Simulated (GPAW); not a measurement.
## Sn4O in GPAW: the effect of molecule lifted by (A)

Slab: Sn4O, a slab with vacuum.

```xyz
15
Lattice="9.1799 0.0000 0.0000 0.0000 6.4912 0.0000 0.0000 0.0000 23.5620" Properties=species:S:1:pos:R:3 pbc="T T T"
Sn    2.2950    0.0000    7.5200
Sn    6.8850    0.0000    7.5200
Sn    4.5900    1.6228    7.5200
Sn    0.0000    1.6228    7.5200
Sn    4.5900    3.2456    9.8150
Sn    0.0000    3.2456    9.8150
Sn    6.8850    4.8684    9.8150
Sn    2.2950    4.8684    9.8150
Sn    6.8850    0.0000   12.1100
Sn    2.2950    0.0000   12.1100
Sn    0.0000    1.6228   12.1100
Sn    4.5900    1.6228   12.1100
O     4.5900    1.6228   15.0700
O     4.2989    2.9483   15.1592
O     4.8194    3.6365   16.0420
```

The cell isn't the ideal one: O3 (tilted) over a top site of the (1 1 0) slab of Sn, cut from the database cell, not relaxed.

Alike in all runs:

* Program: GPAW 26.7.0
* Task: single point
* Functional: PBE
* Dispersion: D3(BJ)
* Potentials or basis: GPAW PAW data sets (gpaw-data 1.2.1)
* Cutoff: 600 eV
* Basis: pw
* k mesh: 2 × 3 × 1
* Occupations: fermi-dirac, width 0.05 eV
* Spin: no spin polarisation

| molecule lifted by (A) | largest force (eV/Å) | work function (eV) |
| --- | --- | --- |
| 0 | ? | ? |
| 2.5 | 2.26 | 6.04 |
| 0.5 | 2.22 | 5.79 |
| -0.4 | 2.64 | 5.57 |
| 1 | 2.24 | 5.87 |
| 1.6 | 2.28 | 5.95 |
| -0.7 | 3.57 | 5.50 |

Q: What does the run with molecule lifted by (A) 0 give?

A: Largest force 2.15 eV/Å; work function 5.68 eV.

Worked out: The largest force follows no smooth curve through the other rows. A parabola through the other rows of the work function, of slope 0.23 eV per unit of molecule lifted by (A) there, gives 5.67 eV, against the run's 5.68.

Caveats: these data sets are soft for forces on short bonds.

Timing: 7 timed runs behind this (PBE+D3(BJ) single point; inputs of 15 atoms) needed 11 to 19 min of wall time each (median 13 min), on one thread of Intel Xeon 6975P-C (Granite Rapids). The hosts were shared with other jobs.
